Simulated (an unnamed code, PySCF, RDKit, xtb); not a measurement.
**Isomers of C5H9BOSi, a sample narrowed down**

A sample of isomers of C5H9BOSi is drawn. Aim: find which of them has the lowest free energy at 298.15 K, then its properties. The sample is small against all isomers, and the most stable one of this formula need not be in it.

Plan: many cheap relaxations first (GFN2-xTB), then density-functional screening, relaxation at PBE-D3(BJ)/def2-SVP, vibrations (at GFN2-xTB) and a final energy. The numbers are computed, not measured.

**1. Drawing up candidates**

Isomers were taken from a list of plausible structures; this is a sample, not all of them. That gives 10 candidates.

| label | SMILES | spin |
| --- | --- | --- |
| c391 | COC1=CB([SiH3])C=C1 | singlet |
| c392 | COC1=C([SiH3])BC=C1 | singlet |
| c482 | COC1=CC=C([SiH3])B1 | singlet |
| c522 | COB1C=CC([SiH3])=C1 | singlet |
| c594 | COB1C=CC=C1[SiH3] | singlet |
| c680 | COC1=CC([SiH3])=CB1 | singlet |
| c751 | COC1=C([SiH3])C=CB1 | singlet |
| c890 | COC1=CC=CB1[SiH3] | singlet |
| c953 | COC1=CBC=C1[SiH3] | singlet |
| c958 | COC1=CBC([SiH3])=C1 | singlet |

Candidates are built by distance geometry, with a force field where one applies, in up to four conformers (letters a to d).

**2. Search with GFN2-xTB**

All 20 starts are relaxed the same way. One of them, c594a (taken from a list of positional isomers, embedded by distance geometry and UFF), in full:

File start.xyz:

```xyz
17
c594a
C     -0.823182    -2.409634     0.560824
C     -2.538128     0.218281    -0.934580
C     -2.247879     1.258541    -1.648809
C     -0.793242     1.675375    -1.428673
C     -0.245840     0.765337    -0.579318
B     -1.295204    -0.233767    -0.176099
O     -1.206797    -1.159705     1.016986
Si     1.511268     1.001388     0.079125
H     -1.549431    -2.821092    -0.123756
H     -0.786360    -3.067951     1.421540
H      0.219798    -2.370295     0.101932
H     -3.568489    -0.236472    -0.858017
H     -2.886524     1.781505    -2.297770
H     -0.346183     2.484814    -1.862162
H      1.446284     1.802305     1.278243
H      1.991297    -0.343120     0.411853
H      2.345362     1.577911    -0.936830
```

Started as:

```
xtb start.xyz --gfn 2 --opt
```

Output, shortened:

```text
* xtb version 6.7.1
[...]
          :  # basis functions                  47          :
[...]
          :  # electrons                        42          :
[...]
          :  Hamiltonian                  GFN2-xTB          :
[...]
          :  net charge                          0          :
          :  unpaired electrons                  0          :
[...]
   *** convergence criteria satisfied after 13 iterations ***
[...]
   *** GEOMETRY OPTIMIZATION CONVERGED AFTER 38 ITERATIONS ***
[...]
   *** convergence criteria satisfied after 3 iterations ***
[...]
         ::                     SUMMARY                     ::
         :::::::::::::::::::::::::::::::::::::::::::::::::::::
         :: total energy             -22.284706197342 Eh    ::
         :: gradient norm              0.000618302884 Eh/a0 ::
         :: HOMO-LUMO gap              2.289532079347 eV    ::
         ::.................................................::
         :: SCC energy               -22.589753895109 Eh    ::
         :: -> isotropic ES            0.047653497143 Eh    ::
         :: -> anisotropic ES          0.007028042026 Eh    ::
         :: -> anisotropic XC          0.010323454645 Eh    ::
         :: -> dispersion             -0.012923128784 Eh    ::
         :: repulsion energy           0.305047697767 Eh    ::
         :: add. restraining           0.000000000000 Eh    ::
         :: total charge              -0.000000000000 e     ::
         :::::::::::::::::::::::::::::::::::::::::::::::::::::
[...]
        21        2.0000           -0.3642798              -9.9126 (HOMO)
        22                         -0.2801411              -7.6230 (LUMO)
[...]
          | TOTAL ENERGY              -22.284706197342 Eh   |
          | GRADIENT NORM               0.000618302884 Eh/α |
          | HOMO-LUMO GAP               2.289532079347 eV   |
           -------------------------------------------------
[...]
```

**3. What the search left**

20 of the 20 relaxations converged; the search merged 2 into others by its test of bonds and energy. 18 distinct structures remain:

| label | start | SMILES after | spin | energy (kcal/mol) |
| --- | --- | --- | --- | --- |
| c594a | drawn | COB1C=CC=C1[SiH3] | singlet | 0.0 |
| c522b | drawn | COB1C=CC([SiH3])=C1 | singlet | 1.5 |
| c953a | drawn | COC1=CBC=C1[SiH3] | singlet | 21.0 |
| c958b | drawn | COC1=CBC([SiH3])=C1 | singlet | 22.5 |
| c392b | drawn | COC1=C([SiH3])BC=C1 | singlet | 24.2 |
| c392a | drawn | COC1=C([SiH3])BC=C1 | singlet | 24.6 |
| c958a | drawn | COC1=CBC([SiH3])=C1 | singlet | 25.1 |
| c482b | drawn | COC1=CC=C([SiH3])B1 | singlet | 26.9 |
| c953b | drawn | COC1=CBC=C1[SiH3] | singlet | 27.0 |
| c680b | drawn | COC1=CC([SiH3])=CB1 | singlet | 27.2 |
| c751b | drawn | COC1=C([SiH3])C=CB1 | singlet | 27.4 |
| c751a | drawn | COC1=C([SiH3])C=CB1 | singlet | 27.5 |
| c482a | drawn | COC1=CC=C([SiH3])B1 | singlet | 28.8 |
| c680a | drawn | COC1=CC([SiH3])=CB1 | singlet | 29.2 |
| c391b | drawn | COC1=CB([SiH3])C=C1 | singlet | 31.6 |
| c391a | drawn | COC1=CB([SiH3])C=C1 | singlet | 34.3 |
| c890a | drawn | COC1=CC=CB1[SiH3] | singlet | 35.3 |
| c890b | drawn | COC1=CC=CB1[SiH3] | singlet | 37.3 |

**4. Screening with a density functional**

A choice of the minima (the low ones first, few conformers of a pattern, up to a cap) and the lowest that fell apart get a single point at r2SCAN-D4/def2-SVP on the tight-binding geometry, and one at HF/STO-3G for comparison. Some singlets are also tried as triplets at the same geometry (label ending in t). The first, c594a:

File input.yaml:

```yaml
crystal:
  periodic: [false, false, false]
  atoms:
    - symbol: C
      position_ang: [-0.609940, -2.241943, 0.887529]
    - symbol: C
      position_ang: [-2.749715, 0.304637, -1.153118]
    - symbol: C
      position_ang: [-2.301429, 1.468523, -1.635404]
    - symbol: C
      position_ang: [-0.879528, 1.672037, -1.327038]
    - symbol: C
      position_ang: [-0.329819, 0.662012, -0.627118]
    - symbol: B
      position_ang: [-1.527938, -0.388244, -0.416559]
    - symbol: O
      position_ang: [-1.618268, -1.554914, 0.194927]
    - symbol: Si
      position_ang: [1.464128, 0.653759, -0.109329]
    - symbol: H
      position_ang: [-0.445741, -3.203740, 0.394907]
    - symbol: H
      position_ang: [-0.958200, -2.424045, 1.907174]
    - symbol: H
      position_ang: [0.326396, -1.681101, 0.914710]
    - symbol: H
      position_ang: [-3.764101, -0.037341, -1.269961]
    - symbol: H
      position_ang: [-2.868284, 2.201554, -2.189259]
    - symbol: H
      position_ang: [-0.363791, 2.563719, -1.652819]
    - symbol: H
      position_ang: [1.568496, 0.618526, 1.359226]
    - symbol: H
      position_ang: [2.139318, -0.540531, -0.644107]
    - symbol: H
      position_ang: [2.145165, 1.850514, -0.609273]
basis:
  gaussian:
    orbitals: def2-SVP
hamiltonian:
  xc: {name: r2SCAN}
  dispersion: d4
scf:
  lower_state_search: "off"
output: {orbitals: {seedname: orbitals}}
```

Started as:

```
dft run input.yaml --threads 2 --pin off --max-ram 5220MiB --events-out events.jsonl --progress --plain --runs-dir runs
```

Output, shortened:

```text
Warning: RAYON_NUM_THREADS=2 ignored (pool sized by the plan → 2); use --threads N
Functional definition: r2SCAN
  name "r2SCAN"
[...]
1805 factors; their error is unknown
[...]
mean field -15918.46314615 eV, -584.9927306992 hartree, gradient 5.5e-6 eV, S^2 0.000000; 0 other end points of the search recorded, 0 dependent functions left out
reference -15918.46315902 eV, -584.9927311722 hartree; 33, 33 occupied and 128, 128 virtual orbitals, 1805 factors
Total energy: -15918.58627648 eV, -584.9972556552 hartree
Checks for a lower state left out: stability, starts, cluster_reference, orbital_swaps, neighbouring_geometries, increment
```

Wall time 4.5 s (2 threads of Arm Neoverse V1, shared host); peak memory 0.22 GiB.

Relative energies in kcal/mol, each column from its lowest structure that stays in one piece:

| label | SMILES | spin | GFN2-xTB | HF/STO-3G | r2SCAN-D4/def2-SVP |
| --- | --- | --- | --- | --- | --- |
| c594a | COB1C=CC=C1[SiH3] | singlet | 0.0 | 1.7 | 0.0 |
| c522b | COB1C=CC([SiH3])=C1 | singlet | 1.5 | 0.0 | 2.9 |
| c958b | COC1=CBC([SiH3])=C1 | singlet | 22.5 | 37.5 | 36.7 |
| c953a | COC1=CBC=C1[SiH3] | singlet | 21.0 | 36.5 | 37.1 |
| c392b | COC1=C([SiH3])BC=C1 | singlet | 24.2 | 42.2 | 37.3 |
| c392a | COC1=C([SiH3])BC=C1 | singlet | 24.6 | 41.3 | 39.9 |
| c391b | COC1=CB([SiH3])C=C1 | singlet | 31.6 | 44.0 | 41.0 |
| c594at | COB1C=CC=C1[SiH3] | triplet | – | – | 41.0 |
| c958a | COC1=CBC([SiH3])=C1 | singlet | 25.1 | 41.9 | 42.1 |
| c522bt | COB1C=CC([SiH3])=C1 | triplet | – | – | 43.2 |
| c482b | COC1=CC=C([SiH3])B1 | singlet | 26.9 | 44.4 | 44.9 |
| c953b | COC1=CBC=C1[SiH3] | singlet | 27.0 | 47.1 | 45.2 |
| c391a | COC1=CB([SiH3])C=C1 | singlet | 34.3 | 48.6 | 46.3 |
| c751b | COC1=C([SiH3])C=CB1 | singlet | 27.4 | 49.0 | 47.9 |
| c751a | COC1=C([SiH3])C=CB1 | singlet | 27.5 | 45.1 | 48.0 |
| c482a | COC1=CC=C([SiH3])B1 | singlet | 28.8 | 46.3 | 48.1 |
| c680b | COC1=CC([SiH3])=CB1 | singlet | 27.2 | 44.4 | 48.3 |
| c680a | COC1=CC([SiH3])=CB1 | singlet | 29.2 | 46.1 | 51.6 |
| c958bt | COC1=CBC([SiH3])=C1 | triplet | – | – | 70.5 |

Measured from c594a, GFN2-xTB misplaces c680a by 22 kcal/mol against r2SCAN-D4/def2-SVP, so minima dropped on its energies alone could hide the lowest isomer.

**5. Relaxing the best candidates**

3 candidates are relaxed at PBE-D3(BJ)/def2-SVP (chosen among the lowest in one piece). The first, c594a:

File input.yaml:

```yaml
crystal:
  periodic: [false, false, false]
  atoms:
    - {symbol: C, position_ang: [-0.609940, -2.241943, 0.887529]}
    - {symbol: C, position_ang: [-2.749715, 0.304637, -1.153118]}
    - {symbol: C, position_ang: [-2.301429, 1.468523, -1.635404]}
    - {symbol: C, position_ang: [-0.879528, 1.672037, -1.327038]}
    - {symbol: C, position_ang: [-0.329819, 0.662012, -0.627118]}
    - {symbol: B, position_ang: [-1.527938, -0.388244, -0.416559]}
    - {symbol: O, position_ang: [-1.618268, -1.554914, 0.194927]}
    - {symbol: Si, position_ang: [1.464128, 0.653759, -0.109329]}
    - {symbol: H, position_ang: [-0.445741, -3.203740, 0.394907]}
    - {symbol: H, position_ang: [-0.958200, -2.424045, 1.907174]}
    - {symbol: H, position_ang: [0.326396, -1.681101, 0.914710]}
    - {symbol: H, position_ang: [-3.764101, -0.037341, -1.269961]}
    - {symbol: H, position_ang: [-2.868284, 2.201554, -2.189259]}
    - {symbol: H, position_ang: [-0.363791, 2.563719, -1.652819]}
    - {symbol: H, position_ang: [1.568496, 0.618526, 1.359226]}
    - {symbol: H, position_ang: [2.139318, -0.540531, -0.644107]}
    - {symbol: H, position_ang: [2.145165, 1.850514, -0.609273]}
basis:
  gaussian:
    orbitals: def2-SVP
hamiltonian:
  xc: {name: PBE}
  dispersion: d3bj
scf:
  lower_state_search: off
relax:
  f_tol: 0.006
```

Started as:

```
dft run input.yaml --threads 2 --pin off --max-ram 5220MiB --events-out events.jsonl --progress --plain --runs-dir runs
```

Output:

```text
Warning: RAYON_NUM_THREADS=2 ignored (pool sized by the plan → 2); use --threads N
The last accepted step is kept in runs//last_step.txt (removed where the run ends without a failure and the disk answers)
Functional definition: PBE
  name "PBE"
  parameter kappa = 0.804
  parameter beta = 0.06672455060314922
  exchange = pbe_x(kappa = kappa, mu = beta*pi^2/3)
  correlation = pbe_c(beta = beta)
these checks for a lower state are left out or cut short: stability, starts, cluster_reference, orbital_swaps, neighbouring_geometries, increment
1805 factors; their error is unknown
mean field evaluation 1: about -15895.8027 eV, gradient 7.2e1 eV
mean field evaluation 2: about -15873.5606 eV, gradient 1.2e2 eV
mean field evaluation 4: about -15909.0686 eV, gradient 1.3e1 eV
mean field evaluation 8: about -15909.4577 eV, gradient 1.5e-1 eV
mean field evaluation 16: about -15909.3513 eV, gradient 4.6e-4 eV
mean field -15909.35133254 eV, -584.6578777252 hartree, gradient 6.2e-6 eV, S^2 0.000000; 0 other end points of the search recorded, 0 dependent functions left out
the calculation of the forces begins
reference -15909.35137599 eV, -584.6578793218 hartree; 33, 33 occupied and 128, 128 virtual orbitals, 1805 factors
relax step   1: F+E_penalty+E_count = -15909.79922702 eV  Δ(F+E_penalty+E_count) = +0.000e0 eV  max|allowed force component| = 1.443e0 eV/Å  Δτ_max = 0.0000 Å  (21 SCF iters, accepted)
these checks for a lower state are left out or cut short: stability, starts, cluster_reference, orbital_swaps, neighbouring_geometries, increment
1805 factors; their error is unknown
mean field evaluation 32: about -15909.5179 eV, gradient 1.4e-6 eV
mean field -15909.51792541 eV, -584.6639999002 hartree, gradient 1.4e-6 eV, S^2 0.000000; 0 other end points of the search recorded, 0 dependent functions left out
the calculation of the forces begins
reference -15909.51796931 eV, -584.6640015135 hartree; 33, 33 occupied and 128, 128 virtual orbitals, 1805 factors
relax step   2: F+E_penalty+E_count = -15909.96347740 eV  Δ(F+E_penalty+E_count) = -1.643e-1 eV  max|allowed force component| = 5.968e-1 eV/Å  Δτ_max = 0.0642 Å  (22 SCF iters, accepted)
these checks for a lower state are left out or cut short: stability, starts, cluster_reference, orbital_swaps, neighbouring_geometries, increment
1805 factors; their error is unknown
mean field -15909.53473798 eV, -584.6646177508 hartree, gradient 1.6e-6 eV, S^2 0.000000; 0 other end points of the search recorded, 0 dependent functions left out
the calculation of the forces begins
reference -15909.53478196 eV, -584.6646193671 hartree; 33, 33 occupied and 128, 128 virtual orbitals, 1805 factors
relax step   3: F+E_penalty+E_count = -15909.98012891 eV  Δ(F+E_penalty+E_count) = -1.665e-2 eV  max|allowed force component| = 9.715e-2 eV/Å  Δτ_max = 0.0231 Å  (23 SCF iters, accepted)
[... 5 lines left out ...]
relax step   4: F+E_penalty+E_count = -15909.98073824 eV  Δ(F+E_penalty+E_count) = -6.093e-4 eV  max|allowed force component| = 5.097e-2 eV/Å  Δτ_max = 0.0127 Å  (23 SCF iters, accepted)
[... 5 lines left out ...]
relax step   5: F+E_penalty+E_count = -15909.98133351 eV  Δ(F+E_penalty+E_count) = -5.953e-4 eV  max|allowed force component| = 3.260e-2 eV/Å  Δτ_max = 0.0062 Å  (23 SCF iters, accepted)
[... 5 lines left out ...]
relax step   6: F+E_penalty+E_count = -15909.98148455 eV  Δ(F+E_penalty+E_count) = -1.510e-4 eV  max|allowed force component| = 2.448e-2 eV/Å  Δτ_max = 0.0181 Å  (23 SCF iters, accepted)
[... 6 lines left out ...]
relax step   7: F+E_penalty+E_count = -15909.98152781 eV  Δ(F+E_penalty+E_count) = -4.326e-5 eV  max|allowed force component| = 2.581e-2 eV/Å  Δτ_max = 0.0053 Å  (14 SCF iters, accepted)
these checks for a lower state are left out or cut short: stability, starts, cluster_reference, orbital_swaps, neighbouring_geometries, increment
1805 factors; their error is unknown
mean field -15909.53571472 eV, -584.6646536455 hartree, gradient 2.5e-6 eV, S^2 0.000000; 0 other end points of the search recorded, 0 dependent functions left out
the calculation of the forces begins
reference -15909.53575866 eV, -584.6646552602 hartree; 33, 33 occupied and 128, 128 virtual orbitals, 1805 factors
relax step   8: F+E_penalty+E_count = -15909.98154796 eV  Δ(F+E_penalty+E_count) = -2.014e-5 eV  max|allowed force component| = 4.775e-3 eV/Å  Δτ_max = 0.0012 Å  (14 SCF iters, accepted)
Total energy: -15909.98159189 eV, -584.6810393293 hartree
Atom 0 at    -0.599350    -2.221697     0.875302 Å, force     0.000115    -0.001176     0.000130 eV/Å
Atom 1 at    -2.808116     0.306846    -1.157313 Å, force     0.000355    -0.002759     0.001398 eV/Å
Atom 2 at    -2.325201     1.473189    -1.654954 Å, force     0.000003     0.000137    -0.001189 eV/Å
Atom 3 at    -0.872101     1.655731    -1.330713 Å, force    -0.000015    -0.000754     0.001172 eV/Å
Atom 4 at    -0.326691     0.629413    -0.607692 Å, force    -0.000733     0.000998    -0.001483 eV/Å
Atom 5 at    -1.572493    -0.371123    -0.424168 Å, force     0.004775     0.001355     0.003305 eV/Å
Atom 6 at    -1.661078    -1.564985     0.203957 Å, force    -0.001683    -0.000184    -0.001736 eV/Å
Atom 7 at     1.461190     0.628915    -0.088371 Å, force    -0.002274    -0.000382    -0.001801 eV/Å
Atom 8 at    -0.415109    -3.201334     0.388752 Å, force    -0.000485     0.000556     0.000242 eV/Å
Atom 9 at    -0.898691    -2.406005     1.927157 Å, force     0.000244     0.000493     0.000455 eV/Å
Atom 10 at     0.342295    -1.634643     0.867981 Å, force     0.001078    -0.000017    -0.000168 eV/Å
Atom 11 at    -3.846365    -0.034554    -1.273433 Å, force    -0.001703     0.001451    -0.001340 eV/Å
Atom 12 at    -2.887734     2.226322    -2.231750 Å, force    -0.000799     0.000797    -0.000628 eV/Å
Atom 13 at    -0.324462     2.555524    -1.665353 Å, force    -0.000086     0.000129    -0.000106 eV/Å
Atom 14 at     1.612516     0.568284     1.413112 Å, force     0.000505    -0.000909    -0.000119 eV/Å
Atom 15 at     2.206169    -0.565824    -0.634635 Å, force     0.000445     0.000175     0.000963 eV/Å
Atom 16 at     2.141969     1.879364    -0.583391 Å, force     0.000259     0.000090     0.000902 eV/Å
Dipole moment:    -0.013765    -0.125193     0.064280 e Å
Checks for a lower state left out: stability, starts, cluster_reference, orbital_swaps, neighbouring_geometries, increment
```

Wall time 26 s (2 threads of Arm Neoverse V1, shared host); peak memory 0.21 GiB.

Energy change by step (eV): 0.0000, -0.1642, -0.1809, -0.1815, -0.1821, -0.1823, -0.1823, -0.1823.

After the run. Some bond lengths: C2–C3 1.357 Å, C3–C4 1.500 Å, C4–C5 1.369 Å, C2–B6 1.589 Å, C5–B6 1.608 Å, C1–O7 1.417 Å, B6–O7 1.352 Å, C5–Si8 1.862 Å, C1–H9 1.109 Å, C1–H10 1.109 Å, C1–H11 1.110 Å, C2–H12 1.099 Å, C3–H13 1.103 Å, C4–H14 1.105 Å, Si8–H15 1.510 Å, Si8–H16 1.510 Å. Some angles: C2–C3–C4 111.7°, C3–C2–B6 105.0°, C3–C4–C5 114.1°, C4–C5–B6 102.6°, C4–C5–Si8 122.0°, B6–C5–Si8 135.4°, C2–B6–C5 106.5°, C2–B6–O7 122.7°, C5–B6–O7 130.8°, C1–O7–B6 125.5°.

(Part 1 of 3 ends here.)
